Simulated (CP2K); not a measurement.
# C2H7AlO (SMILES C[CH2][AlH][OH]): revPBE-D3(BJ)/TZV2P-MOLOPT-PBE-GTH (core potential)

What is the energy change on altering one bond length of C2H7AlO at revPBE-D3(BJ)/TZV2P-MOLOPT-PBE-GTH (core potential)? 

The calculation is run with CP2K 2026.2.

## (1) The molecule

C2H7AlO: 11 atoms, total charge 0, spin state singlet. As SMILES, `C[CH2][AlH][OH]`. Geometry: relaxed at PBE0-D4/def2-TZVP. This is one conformer, not always the lowest.

Bond lengths: C1–C2 1.529 Å, C2–Al3 1.957 Å, Al3–O4 1.701 Å, C1–H5 1.094 Å, C1–H6 1.094 Å, C1–H7 1.094 Å, C2–H8 1.098 Å, C2–H9 1.098 Å, Al3–H10 1.582 Å, O4–H11 0.956 Å. Some angles: C1–C2–Al3 116.3°, C2–Al3–O4 121.1°, C1–C2–H8 110.2°, C1–C2–H9 110.2°, Al3–C2–H8 107.6°, Al3–C2–H9 107.6°, C2–C1–H5 111.7°, C2–C1–H6 112.3°, C2–C1–H7 111.7°, C2–Al3–H10 123.9°.

## (2) The energy at revPBE-D3(BJ)/TZV2P-MOLOPT-PBE-GTH (core potential)

Input file molecule.xyz:

```xyz
11

C     -1.111600     0.829400     0.106400
C      0.175900     0.388000     0.802000
Al     1.254500    -0.947900    -0.137800
O      0.762600    -1.576800    -1.639300
H     -1.791000    -0.011900    -0.058700
H     -1.662600     1.575000     0.687600
H     -0.910600     1.273300    -0.872900
H     -0.049300    -0.010000     1.800700
H      0.818800     1.256800     0.997900
H      2.622300    -1.522700     0.412400
H     -0.043800    -1.310100    -2.077800
```

Input file qs.inp:

```
&GLOBAL
 PROJECT qs
 RUN_TYPE ENERGY
 PRINT_LEVEL MEDIUM
&END

&FORCE_EVAL
 METHOD QUICKSTEP
 &DFT
  BASIS_SET_FILE_NAME BASIS_MOLOPT_UZH
  POTENTIAL_FILE_NAME POTENTIAL_UZH
  &QS
   METHOD GPW
   EPS_DEFAULT 1.0E-10
  &END
  &MGRID
   CUTOFF 400
   REL_CUTOFF 50
   NGRIDS 4
  &END
  &POISSON
   PERIODIC NONE
   POISSON_SOLVER MULTIPOLE
  &END
  &SCF
   SCF_GUESS ATOMIC
   EPS_SCF 1.0E-06
   MAX_SCF 50
   &OT
    MINIMIZER DIIS
    PRECONDITIONER FULL_ALL
   &END
   &OUTER_SCF
    EPS_SCF 1.0E-06
    MAX_SCF 5
   &END
  &END
  &XC
   &XC_FUNCTIONAL
    &PBE
     PARAMETRIZATION REVPBE
    &END
   &END
   &VDW_POTENTIAL
    POTENTIAL_TYPE PAIR_POTENTIAL
    &PAIR_POTENTIAL
     TYPE DFTD3(BJ)
     PARAMETER_FILE_NAME dftd3.dat
     REFERENCE_FUNCTIONAL revPBE
     R_CUTOFF 15
    &END
   &END
  &END
  &PRINT
   &MOMENTS
    PERIODIC F
    REFERENCE COM
    MAX_MOMENT 1
   &END
   &MO_CUBES
    NLUMO 5
    NHOMO -1
    WRITE_CUBE F
   &END
   &HIRSHFELD OFF
   &END
  &END
 &END
 &SUBSYS
  &CELL
   ABC 11.4 10.2 10.9
   PERIODIC NONE
  &END
  &TOPOLOGY
   COORD_FILE_NAME molecule.xyz
   COORD_FILE_FORMAT XYZ
   &CENTER_COORDINATES
   &END
  &END
  &KIND C
   BASIS_SET TZV2P-MOLOPT-PBE-GTH-q4
   POTENTIAL GTH-PBE-q4
  &END
  &KIND Al
   BASIS_SET TZV2P-MOLOPT-PBE-GTH-q3
   POTENTIAL GTH-PBE-q3
  &END
  &KIND O
   BASIS_SET TZV2P-MOLOPT-PBE-GTH-q6
   POTENTIAL GTH-PBE-q6
  &END
  &KIND H
   BASIS_SET TZV2P-MOLOPT-PBE-GTH-q1
   POTENTIAL GTH-PBE-q1
  &END
 &END
&END
```

Command:

```console
OMP_NUM_THREADS=1 cp2k.psmp -i qs.inp -o qs.out
```

Log (excerpt; [...] marks lines left out):

```text
CP2K| version string:                                       CP2K version 2026.2
[...]
 GLOBAL| Method name                                                        CP2K
[...]
 GLOBAL| Run type                                                         ENERGY
[...]
 DFT| Spin restricted Kohn-Sham (RKS) calculation                            RKS
 DFT| Multiplicity                                                             1
[...]
 DFT| Charge                                                                   0
[...]
 FUNCTIONAL| PBE:
[...]
 QS| Method:                                                                 GPW
[...]
 QS| Density cutoff [a.u.]:                                                200.0
[...]
 QS| Relative density cutoff [a.u.]:                                        25.0
[...]
                             - Atoms:                                         11
[...]
                             - Spherical basis functions:                    214
[...]
 Number of electrons:                                                         24
[...]
     1 OT DIIS     0.15E+00    1.9     0.13584491       -31.4392049985 -3.14E+01
[...]
    28 OT DIIS     0.15E+00    2.0     0.00000073       -33.7237978798 -1.47E-10
  *** SCF run converged in    28 steps ***
[...]
  Overlap energy of the core charge distribution:               0.00000142825864
  Self energy of the core charge distribution:                -83.69099662163472
  Core Hamiltonian energy:                                     25.06633119093081
  Hartree energy:                                              35.32003529700435
  Exchange-correlation energy:                                -10.40218044907841
  Dispersion energy:                                           -0.01698872532721
  Total energy:                                               -33.72379787984654
[...]
                     Mulliken Population Analysis
 #  Atom  Element  Kind  Atomic population                           Net charge
       1     C        1          3.858691                              0.141309
       2     C        1          3.908649                              0.091351
       3     Al       2          2.361014                              0.638986
       4     O        3          6.495428                             -0.495428
       5     H        4          1.073273                             -0.073273
       6     H        4          1.046382                             -0.046382
       7     H        4          1.071876                             -0.071876
       8     H        4          1.087811                             -0.087811
       9     H        4          1.087492                             -0.087492
      10     H        4          1.122890                             -0.122890
      11     H        4          0.886494                              0.113506
 # Total charge                             24.000000                 -0.000000
[...]
  Dipole moment [Debye]
    X= -0.1395087E+01 Y=  0.1234795E+01 Z=  0.4330161E+00  Total=      1.9127179
[...]
 WARNING : did not converge in ot_eigensolver
 number of iterations          299  exceeded maximum
 current gradient / target gradient   3.9475165704778395E-004  /    1.0000000000000001E-005
[...]
 HOMO - LUMO gap [eV] :    5.072477
 ENERGY| Total FORCE_EVAL ( QS ) energy [hartree]            -33.723797879846543
[...]
```

Run time: 59 s. Hardware: 1 thread of Arm Neoverse V1, shared host; peak memory 0.97 GiB.

## (3) The distorted shape

Input file molecule.inp:

```
&GLOBAL
 PROJECT molecule
 RUN_TYPE ENERGY
 PRINT_LEVEL MEDIUM
&END GLOBAL

&FORCE_EVAL
 METHOD QS
 &DFT
  BASIS_SET_FILE_NAME BASIS_MOLOPT_UZH
  POTENTIAL_FILE_NAME POTENTIAL_UZH
  &QS
   METHOD GPW
   EPS_DEFAULT 1.0E-10
  &END QS
  &MGRID
   CUTOFF 400
   REL_CUTOFF 50
   NGRIDS 4
  &END MGRID
  ! isolated system
  &POISSON
   PERIODIC NONE
   POISSON_SOLVER MULTIPOLE
  &END POISSON
  ! SCF settings
  &SCF
   SCF_GUESS ATOMIC
   EPS_SCF 1.0E-06
   MAX_SCF 100
   ADDED_MOS 3
   &DIAGONALIZATION
    ALGORITHM STANDARD
   &END DIAGONALIZATION
   &MIXING
    METHOD BROYDEN_MIXING
    ALPHA 0.3
    NBUFFER 8
   &END MIXING
  &END SCF
  ! functional
  &XC
   &XC_FUNCTIONAL
    &PBE
     PARAMETRIZATION REVPBE
    &END PBE
   &END XC_FUNCTIONAL
   &VDW_POTENTIAL
    POTENTIAL_TYPE PAIR_POTENTIAL
    &PAIR_POTENTIAL
     TYPE DFTD3(BJ)
     PARAMETER_FILE_NAME dftd3.dat
     REFERENCE_FUNCTIONAL revPBE
     R_CUTOFF 15
    &END PAIR_POTENTIAL
   &END VDW_POTENTIAL
  &END XC
  ! extra output
  &PRINT
   &MOMENTS
    PERIODIC F
    REFERENCE COM
    MAX_MOMENT 1
   &END MOMENTS
   &MO ON
    ENERGIES T
    OCCUPATION_NUMBERS T
    NDIGITS 6
    &EACH
     QS_SCF 0
    &END EACH
    ADD_LAST NUMERIC
   &END MO
   &HIRSHFELD OFF
   &END HIRSHFELD
  &END PRINT
 &END DFT
 ! structure
 &SUBSYS
  &CELL
   ABC 11.8 10.3 10.9
   PERIODIC NONE
  &END CELL
  &COORD
   UNIT bohr
   C     -2.8305811     1.8175953    -0.1933114
   C      0.3324028     0.7332137     1.5155604
   Al     2.3706614    -1.7912714    -0.2604043
   O      1.4411051    -2.9797202    -3.0978280
   H     -4.1144610     0.2277687    -0.5053052
   H     -3.8718202     3.2265751     0.9049974
   H     -2.4507461     2.6564447    -2.0439202
   H     -0.0931635    -0.0188973     3.4028298
   H      1.5473078     2.3750078     1.8857577
   H      4.9554288    -2.8774860     0.7793231
   H     -0.0827700    -2.4757302    -3.9264729
  &END COORD
  &TOPOLOGY
   &CENTER_COORDINATES
   &END CENTER_COORDINATES
  &END TOPOLOGY
  &KIND C
   BASIS_SET TZV2P-MOLOPT-PBE-GTH-q4
   POTENTIAL GTH-PBE-q4
  &END KIND
  &KIND Al
   BASIS_SET TZV2P-MOLOPT-PBE-GTH-q3
   POTENTIAL GTH-PBE-q3
  &END KIND
  &KIND O
   BASIS_SET TZV2P-MOLOPT-PBE-GTH-q6
   POTENTIAL GTH-PBE-q6
  &END KIND
  &KIND H
   BASIS_SET TZV2P-MOLOPT-PBE-GTH-q1
   POTENTIAL GTH-PBE-q1
  &END KIND
 &END SUBSYS
&END FORCE_EVAL
```

Command:

```console
OMP_NUM_THREADS=1 cp2k.psmp -i molecule.inp -o molecule.out
```

Log (excerpt; [...] marks lines left out):

```text
CP2K| version string:                                       CP2K version 2026.2
[...]
 GLOBAL| Method name                                                        CP2K
[...]
 GLOBAL| Run type                                                         ENERGY
[...]
 DFT| Spin restricted Kohn-Sham (RKS) calculation                            RKS
 DFT| Multiplicity                                                             1
[...]
 DFT| Charge                                                                   0
[...]
 FUNCTIONAL| PBE:
[...]
 QS| Method:                                                                 GPW
[...]
 QS| Density cutoff [a.u.]:                                                200.0
[...]
 QS| Relative density cutoff [a.u.]:                                        25.0
[...]
                             - Atoms:                                         11
[...]
                             - Spherical basis functions:                    214
[...]
 Number of electrons:                                                         24
[...]
     1 NoMix/Diag. 0.30E+00    1.8     1.57189300       -32.9345940115 -3.29E+01
[...]
    25 Broy./Diag. 0.30E+00    2.1     0.00000043       -33.6768608684  7.35E-07
  *** SCF run converged in    25 steps ***
[...]
  Overlap energy of the core charge distribution:               0.00000141933657
  Self energy of the core charge distribution:                -83.69099662163472
  Core Hamiltonian energy:                                     24.70123986817967
  Hartree energy:                                              35.60529173633093
  Exchange-correlation energy:                                -10.27615091257981
  Dispersion energy:                                           -0.01624635806369
  Total energy:                                               -33.67686086843105
[...]
  Dipole moment [Debye]
    X= -0.1371730E+01 Y=  0.1211630E+01 Z=  0.4236037E+00  Total=      1.8785983
 ENERGY| Total FORCE_EVAL ( QS ) energy [hartree]            -33.676860868431049
[...]
```

It took 57 s on 1 thread of Arm Neoverse V1, shared host; peak memory 1.7 GiB.

## (4) Results

Level: revPBE-D3(BJ)/TZV2P-MOLOPT-PBE-GTH (core potential).

```
                                                         quantity          value
                                        first shape: total energy   -33.72380 Eh
                                       first shape: dipole moment         1.91 D
                                         first shape: HOMO energy       -6.19 eV
                                         first shape: LUMO energy       -1.12 eV
                                       first shape: HOMO–LUMO gap        5.07 eV
                                   first shape: dispersion energy  -44.60 kJ/mol
                                    distorted shape: total energy   -33.67686 Eh
                                   distorted shape: dipole moment         1.88 D
                                     distorted shape: HOMO energy       -6.42 eV
                                     distorted shape: LUMO energy       -1.10 eV
                                   distorted shape: HOMO–LUMO gap        5.32 eV
                               distorted shape: dispersion energy  -42.65 kJ/mol
energy change with the C1–C2 bond stretched from 1.529 to 1.987 Å       1.277 eV
```

In words: With the C1–C2 bond stretched from 1.529 to 1.987 Å the energy rises by 1.28 eV (123 kJ/mol). The first shape isn't relaxed at this level, so the change isn't measured from a minimum.
